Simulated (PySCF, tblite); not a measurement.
# C5H14AsB: geometry, infrared bands and NMR shifts

Aim: predict the infrared bands and NMR shifts of C5H14AsB (`CB[AsH]CCCC`).

The runs use tblite 0.8.0 and PySCF 2.14.0, with density-fitted response routines of our own; the level of theory stands in each step. All values are computed, except where a source is named. Atoms are numbered from 0 throughout.

### Step 1. The molecule as given

21 atoms, charge 0, multiplicity 1; geometry from: force field or distance geometry start.

Bonds of the start (Å): C0–B1 1.61, B1–As2 2.05, As2–C3 1.98, C3–C4 1.50, C4–C5 1.52, C5–C6 1.52, C0–H7 1.11, C0–H8 1.12, C0–H9 1.09, B1–H10 1.21, As2–H11 1.58, C3–H12 1.13, C3–H13 1.10, C4–H14 1.11, C4–H15 1.12, C5–H16 1.12, C5–H17 1.10, C6–H18 1.12, C6–H19 1.09, C6–H20 1.11.

### Step 2. Geometry optimisation with GFN2-xTB

The job: settings as JSON, then the geometry in Å.

```
{"job": {"kind": "relax", "xc": "GFN2-xTB", "basis": "xTB"}, "charge": 0, "multiplicity": 1}
C      3.715600     0.843600     0.009000
B      3.083100    -0.560200    -0.453500
As     1.102400    -0.409800    -0.946600
C      0.210600    -0.058400     0.789000
C     -1.249900    -0.388300     0.774500
C     -1.996800     0.440000    -0.265400
C     -3.447400     0.003900    -0.173800
H      3.639400     1.575900    -0.823700
H      3.078900     1.156400     0.878500
H      4.740600     0.694800     0.350700
H      3.293800    -1.446300     0.341100
H      0.663100    -1.805800    -1.539200
H      0.674700    -0.744200     1.562400
H      0.400700     0.968500     1.122500
H     -1.745600    -0.200200     1.751300
H     -1.439300    -1.458700     0.485500
H     -1.912700     1.521000    -0.000100
H     -1.569800     0.336700    -1.277500
H     -3.543600    -0.821700    -0.917500
H     -4.137800     0.828300    -0.345200
H     -3.569000    -0.458600     0.832100
```

Run with:

```console
$ OMP_NUM_THREADS=1 python probes_run.py task.json out
```

One launch serves the whole session: the jobs run in the order shown.

Standard output:

```text
step      E/eV     max force
  0    -581.35209    2.807
  1    -581.74805    2.110
  2    -582.09160    1.413
  3    -582.25045    0.979
  4    -582.32651    0.611
  5    -582.36932    0.586
  6    -582.42202    0.641
  7    -582.46235    0.626
  8    -582.50552    0.509
  9    -582.53944    0.500
 10    -582.56083    0.340
 11    -582.57324    0.273
 12    -582.58545    0.284
 13    -582.59652    0.324
 14    -582.60372    0.276
 15    -582.60793    0.172
 16    -582.61119    0.156
 17    -582.61493    0.180
 18    -582.61901    0.190
 19    -582.62255    0.155
 20    -582.62583    0.136
 21    -582.62971    0.197
 22    -582.63420    0.209
 23    -582.63899    0.225
 24    -582.64396    0.179
 25    -582.64881    0.198
 26    -582.65326    0.229
 27    -582.65739    0.177
 28    -582.66076    0.154
 29    -582.66323    0.116
 30    -582.66564    0.113
 31    -582.66849    0.175
 32    -582.67188    0.204
 33    -582.67548    0.164
 34    -582.67858    0.135
 35    -582.68077    0.104
 36    -582.68235    0.099
 37    -582.68385    0.105
 38    -582.68534    0.091
 39    -582.68680    0.110
 40    -582.68816    0.121
 41    -582.68984    0.124
 42    -582.69181    0.109
 43    -582.69493    0.087
 44    -582.69603    0.068
 45    -582.69743    0.064
 46    -582.69811    0.067
 47    -582.69871    0.064
 48    -582.69918    0.057
 49    -582.69968    0.049
 50    -582.70013    0.045
 51    -582.70057    0.047
 52    -582.70107    0.051
 53    -582.70176    0.069
 54    -582.70275    0.090
 55    -582.70399    0.104
 56    -582.70544    0.109
 57    -582.70690    0.087
 58    -582.70893    0.109
 59    -582.71121    0.139
 60    -582.71493    0.164
 61    -582.71830    0.160
 62    -582.72234    0.165
 63    -582.72570    0.175
 64    -582.73051    0.131
 65    -582.73370    0.129
 66    -582.73967    0.157
 67    -582.74417    0.148
 68    -582.74859    0.170
 69    -582.74878    0.325
 70    -582.75347    0.144
 71    -582.75541    0.114
 72    -582.75974    0.084
 73    -582.76096    0.067
 74    -582.76180    0.067
 75    -582.76239    0.057
 76    -582.76297    0.044
 77    -582.76337    0.034
 78    -582.76362    0.033
 79    -582.76380    0.029
 80    -582.76397    0.028
 81    -582.76413    0.026
 82    -582.76424    0.023
 83    -582.76431    0.017
 84    -582.76437    0.017
 85    -582.76444    0.016
 86    -582.76453    0.024
 87    -582.76463    0.025
 88    -582.76474    0.026
 89    -582.76490    0.033
 90    -582.76508    0.035
 91    -582.76529    0.028
 92    -582.76545    0.024
 93    -582.76556    0.022
 94    -582.76564    0.017
 95    -582.76572    0.021
 96    -582.76581    0.019
 97    -582.76587    0.015
 98    -582.76592    0.015
 99    -582.76596    0.015
100    -582.76600    0.015
101    -582.76606    0.018
102    -582.76614    0.019
103    -582.76622    0.020
104    -582.76632    0.025
105    -582.76643    0.025
106    -582.76656    0.027
107    -582.76666    0.025
108    -582.76674    0.020
109    -582.76683    0.019
110    -582.76694    0.019
111    -582.76708    0.020
112    -582.76720    0.027
113    -582.76728    0.031
114    -582.76736    0.026
115    -582.76744    0.019
116    -582.76752    0.019
117    -582.76759    0.016
118    -582.76764    0.019
119    -582.76771    0.020
120    -582.76779    0.017
121    -582.76788    0.017
122    -582.76795    0.017
123    -582.76801    0.017
124    -582.76808    0.017
125    -582.76818    0.018
126    -582.76829    0.021
127    -582.76837    0.019
128    -582.76842    0.018
129    -582.76848    0.018
130    -582.76855    0.018
131    -582.76863    0.023
132    -582.76870    0.019
133    -582.76875    0.014
134    -582.76878    0.015
135    -582.76883    0.015
136    -582.76888    0.019
137    -582.76894    0.016
138    -582.76898    0.013
139    -582.76903    0.015
140    -582.76909    0.018
141    -582.76917    0.020
142    -582.76926    0.019
143    -582.76934    0.018
144    -582.76941    0.018
145    -582.76947    0.020
146    -582.76954    0.018
147    -582.76961    0.017
148    -582.76967    0.016
149    -582.76973    0.016
150    -582.76977    0.013
151    -582.76981    0.013
152    -582.76984    0.016
153    -582.76987    0.016
154    -582.76991    0.014
155    -582.76993    0.012
156    -582.76996    0.011
157    -582.76998    0.012
158    -582.77000    0.011
159    -582.77001    0.008
```

Along the way: (not every step is listed)

| step | energy from step 0 (eV) | largest force (eV/Å) |
| --- | --- | --- |
| 0 | 0.0000 | 2.8069 |
| 1 | -0.3960 | 2.1104 |
| 2 | -0.7395 | 1.4132 |
| 3 | -0.8984 | 0.9792 |
| 4 | -0.9744 | 0.6106 |
| 5 | -1.0172 | 0.5860 |
| 6 | -1.0699 | 0.6412 |
| 7 | -1.1103 | 0.6257 |
| 8 | -1.1534 | 0.5094 |
| 22 | -1.2821 | 0.2087 |
| 36 | -1.3303 | 0.0994 |
| 50 | -1.3480 | 0.0453 |
| 64 | -1.3784 | 0.1315 |
| 78 | -1.4115 | 0.0326 |
| 92 | -1.4134 | 0.0242 |
| 106 | -1.4145 | 0.0270 |
| 120 | -1.4157 | 0.0167 |
| 134 | -1.4167 | 0.0147 |
| 148 | -1.4176 | 0.0162 |
| 154 | -1.4178 | 0.0145 |
| 155 | -1.4178 | 0.0122 |
| 156 | -1.4179 | 0.0108 |
| 157 | -1.4179 | 0.0122 |
| 158 | -1.4179 | 0.0112 |
| 159 | -1.4179 | 0.0083 |

Close pairs (by a distance rule), those that changed most:

| bond | before (Å) | after (Å) | change (Å) |
| --- | --- | --- | --- |
| As2–H11 | 1.579 | 1.510 | -0.069 |
| B1–As2 | 2.047 | 1.997 | -0.049 |
| C3–H12 | 1.133 | 1.094 | -0.039 |
| C0–B1 | 1.608 | 1.571 | -0.037 |
| B1–H10 | 1.209 | 1.176 | -0.033 |
| C0–H8 | 1.122 | 1.090 | -0.032 |
| C4–H15 | 1.125 | 1.095 | -0.030 |
| C6–H18 | 1.115 | 1.088 | -0.028 |

The end geometry stands in the next job.

### Step 3. Vibrational analysis with GFN2-xTB

The job: settings as JSON, then the geometry in Å.

```
{"job": {"kind": "ir", "xc": "GFN2-xTB", "basis": "xTB"}, "charge": 0, "multiplicity": 1}
C      3.613521     0.691489     0.329401
B      3.024515    -0.437960    -0.589509
As     1.097562    -0.509702    -1.109932
C      0.256129    -0.011597     0.638405
C     -1.218861    -0.382800     0.738956
C     -2.085089     0.393527    -0.247587
C     -3.558936     0.030968    -0.120790
H      3.835642     1.548155    -0.313401
H      2.927356     1.054203     1.095402
H      4.550602     0.424061     0.814699
H      3.779655    -1.181153    -1.099833
H      0.985371    -2.000472    -0.897446
H      0.807629    -0.490867     1.452470
H      0.367386     1.070712     0.758889
H     -1.573644    -0.186153     1.755893
H     -1.335274    -1.455297     0.551116
H     -1.956753     1.464728    -0.073062
H     -1.739764     0.176894    -1.265464
H     -3.708959    -1.027996    -0.318709
H     -4.156962     0.600126    -0.828557
H     -3.920047     0.246078     0.883290
```

Standard output:

```text
mode    cm-1     km/mol
  1      25.6      0.35
  2      57.8      1.07
  3      64.5      0.09
  4      83.3      0.37
  5     104.0      0.76
  6     129.2      0.11
  7     214.5      0.42
  8     237.2      0.04
  9     258.2      1.29
 10     275.8      1.49
 11     455.5      1.08
 12     496.2     12.04
 13     521.1     22.10
 14     552.3     38.07
 15     597.5     15.46
 16     672.0     14.38
 17     779.2      6.24
 18     805.5     85.64
 19     821.0     50.52
 20     867.8      1.90
 21     906.0      7.19
 22     928.9     21.00
 23     999.0     20.67
 24    1047.0     14.78
 25    1054.2      6.43
 26    1088.2      8.42
 27    1099.5    141.94
 28    1116.4      4.20
 29    1193.9      2.00
 30    1221.1      6.35
 31    1260.9      5.45
 32    1279.9      1.83
 33    1303.7      0.85
 34    1367.7      1.13
 35    1379.0     28.74
 36    1415.6      1.04
 37    1456.8      0.99
 38    1473.3      3.15
 39    1482.1      0.44
 40    1488.8      1.55
 41    1497.6      1.29
 42    1504.6      3.00
 43    1506.0      2.13
 44    1848.6    733.24
 45    2584.0    164.17
 46    2914.9     27.14
 47    2917.1     36.88
 48    2927.7     36.94
 49    2931.8     93.46
 50    2946.1     55.01
 51    2958.2     26.44
 52    2966.1     55.69
 53    2993.8     33.48
 54    3018.1     35.54
 55    3024.9     50.91
 56    3034.1     49.90
 57    3038.9     32.24
```

Which atoms move in the most intense modes:

| cm⁻¹ | km/mol | atoms |
| --- | --- | --- |
| 806 | 85.6 | B1 27 %, H7 23 %, H10 17 %, C0 12 % |
| 1100 | 141.9 | H10 37 %, B1 35 % |
| 1849 | 733.2 | H11 99 % |
| 2584 | 164.2 | H10 92 % |
| 2932 | 93.5 | H15 43 %, H13 16 %, H14 14 %, H12 11 % |
| 2946 | 55.0 | H14 52 %, H15 36 % |
| 2966 | 55.7 | H16 89 % |
| 3025 | 50.9 | H20 87 % |

### Step 4. Shielding tensors: PBE0/pcSseg-1

Settings changed since step 3:

```diff
@@ -1,2 +1,2 @@
-{"job": {"kind": "ir", "xc": "GFN2-xTB", "basis": "xTB"}, "charge": 0, "multiplicity": 1}
+{"job": {"kind": "nmr", "xc": "PBE0", "basis": "pcSseg-1"}, "charge": 0, "multiplicity": 1}
 C      3.613521     0.691489     0.329401
```

With the program's defaults for keys left out, this is: GIAO PBE0/pcSseg-1 NMR shielding, non-relativistic, gas phase.

Standard output:

```text
coarse grid: 73024 points
cycle   1  E = -2458.7831746065  dE = -4.808e-01  |g| = 8.008e-01  |ddm| = 3.934e+00
cycle   2  E = -2458.7711635134  dE =  1.201e-02  |g| = 6.936e-01  |ddm| = 8.874e-01
cycle   3  E = -2458.8494896016  dE = -7.833e-02  |g| = 1.206e-01  |ddm| = 5.915e-01
cycle   4  E = -2458.8529517255  dE = -3.462e-03  |g| = 3.373e-02  |ddm| = 1.612e-01
cycle   5  E = -2458.8532675197  dE = -3.158e-04  |g| = 8.868e-03  |ddm| = 3.988e-02
cycle   6  E = -2458.8532874080  dE = -1.989e-05  |g| = 1.415e-03  |ddm| = 9.327e-03
cycle   7  E = -2458.8532879538  dE = -5.458e-07  |g| = 5.945e-04  |ddm| = 2.466e-03
final grid: 155536 points
cycle   8  E = -2458.8532363650  dE =  1.818e-09  |g| = 7.761e-04  |ddm| = 2.220e-03
cycle   9  E = -2458.8532362413  dE =  1.236e-07  |g| = 1.025e-03  |ddm| = 1.947e-03
cycle  10  E = -2458.8532365331  dE = -2.918e-07  |g| = 7.176e-05  |ddm| = 1.117e-03
cycle  11  E = -2458.8532365344  dE = -1.323e-09  |g| = 9.851e-06  |ddm| = 6.647e-05
cycle  12  E = -2458.8532365344  dE = -2.956e-11  |g| = 3.724e-06  |ddm| = 1.247e-05
converged SCF energy = -2458.8532365344

GIAO shielding tensors (ppm)
atom      isotropic    diamagn.    paramagn.     s11        s22        s33       span
  0 C      169.648     252.384     -82.736    140.109    175.955    192.879     52.769
  1 B       -7.861     190.547    -198.408   -119.618    -29.446    125.481    245.099
  2 As    1574.501    2878.479   -1303.979   1443.702   1515.331   1764.469    320.768
  3 C      161.910     251.118     -89.208    140.217    157.889    187.624     47.408
  4 C      150.442     249.171     -98.729    137.876    147.796    165.655     27.779
  5 C      158.784     248.600     -89.816    144.683    162.768    168.900     24.217
  6 C      169.995     243.903     -73.908    158.724    163.162    188.098     29.374
  7 H       30.903      28.937       1.966     25.989     29.564     37.155     11.166
  8 H       29.719      33.446      -3.727     24.697     30.814     33.647      8.950
  9 H       29.920      27.149       2.771     26.045     27.372     36.343     10.298
 10 H       21.775      29.504      -7.728     12.904     25.483     26.940     14.036
 11 H       28.189      31.411      -3.222     20.597     25.277     38.691     18.095
 12 H       29.039      33.711      -4.672     22.325     29.443     35.348     13.023
 13 H       30.162      34.432      -4.270     24.440     30.053     35.992     11.552
 14 H       29.892      32.651      -2.760     24.334     29.584     35.757     11.423
 15 H       30.531      33.610      -3.079     25.834     30.966     34.794      8.960
 16 H       30.549      32.491      -1.942     25.342     31.054     35.249      9.907
 17 H       29.563      32.557      -2.994     23.075     31.239     34.376     11.300
 18 H       30.833      28.243       2.590     26.337     29.273     36.890     10.553
 19 H       30.409      26.643       3.766     25.687     27.633     37.905     12.218
 20 H       30.754      27.773       2.981     26.410     28.804     37.049     10.639
```

Wall time 81 s (1 thread of Arm Neoverse N1, shared host); peak memory 0.88 GiB.

The references, computed at this level on geometries of the same kind, shield at (ppm): 1H TMS 31.72, 13C TMS 186.9, 11B BF3·OEt2 100.1, 75As AsH3 1989. Their shielding less the atom's gives the shift. The references are single molecules in the gas phase. Shifts against hydride references such as AlH4− lie on their own scale. Atoms listed in one row are averaged.

| atoms | environment | σ (ppm) | δ (ppm) |
| --- | --- | --- | --- |
| C4 | sp3 CH2 | 150.4 | 36.5 |
| C5 | sp3 CH2 | 158.8 | 28.1 |
| C3 | sp3 CH2 bonded to As | 161.9 | 25.0 |
| C0 | methyl carbon bonded to B | 169.6 | 17.3 |
| C6 | methyl carbon | 170.0 | 16.9 |
| H10 | hydrogen on a boron bonded to C, As | 21.78 | 9.94 |
| H11 | hydrogen on an arsenic bonded to C, B | 28.19 | 3.53 |
| H12, H13 | hydrogen on an sp3 CH2 bonded to As | 29.60 | 2.12 |
| H16, H17 | hydrogen on an sp3 CH2 | 30.06 | 1.66 |
| H7, H8, H9 | hydrogen on a methyl carbon bonded to B | 30.18 | 1.54 |
| H14, H15 | hydrogen on an sp3 CH2 | 30.21 | 1.51 |
| H18, H19, H20 | hydrogen on a methyl carbon | 30.67 | 1.05 |
| B1 | boron bonded to C, As, H | -7.9 | 107.9 |
| As2 | arsenic bonded to C, B, H | 1575 | 414 |

Charges from the same density, by scheme (e):

| atoms | Mulliken | IAO | Hirshfeld | ESP fit |
| --- | --- | --- | --- | --- |
| C0 | -0.52 | -0.57 | -0.20 | -0.44 |
| B1 | 0.21 | -0.02 | 0.11 | 0.44 |
| As2 | -0.15 | 0.24 | 0.10 | -0.32 |
| C3 | -0.37 | -0.41 | -0.11 | -0.12 |
| C4 | -0.21 | -0.24 | -0.07 | -0.07 |
| C5 | -0.29 | -0.25 | -0.07 | 0.42 |
| C6 | -0.26 | -0.42 | -0.12 | -0.45 |

Mayer bond orders: C0–B1 1.05, B1–As2 1.10, As2–C3 0.99, C3–C4 1.04, C4–C5 1.02, C5–C6 1.07.

### Step 5. Results

| quantity | value |
| --- | --- |
| strongest single infrared mode (GFN2-xTB) | 1849 cm⁻¹, 733 km/mol |
| zero-point energy (GFN2-xTB) | 110.4 kcal/mol |
| 13C shifts against TMS (PBE0/pcSseg-1) | 36.5, 28.1, 25.0, 17.3, 16.9 ppm |
| 1H shifts against TMS (PBE0/pcSseg-1, means over atoms taken as alike) | 9.94, 3.53, 2.12, 1.66, 1.54, 1.51, 1.05 ppm |
| 11B shifts against BF3·OEt2 (PBE0/pcSseg-1) | 107.9 ppm |
| 75As shifts against AsH3 (PBE0/pcSseg-1) | 414 ppm |

What this shows: The optimisation took 159 steps and gained 1.418 eV; among the close pairs (by a distance rule), As2–H11 changed most, from 1.579 to 1.510 Å. All 57 modes are real, so the xTB geometry is a minimum. The strongest single mode, at 1849 cm⁻¹, moves mainly H11. Unscaled tight-binding wavenumbers are off by several per cent, some by more. Its intensities can rank the bands wrongly. At PBE0/pcSseg-1: The widest tensor belongs to As2: span 321 ppm, with a paramagnetic part of -1304 ppm. Spin-orbit coupling is left out, which matters for shieldings and couplings at and beside the heavy atoms.
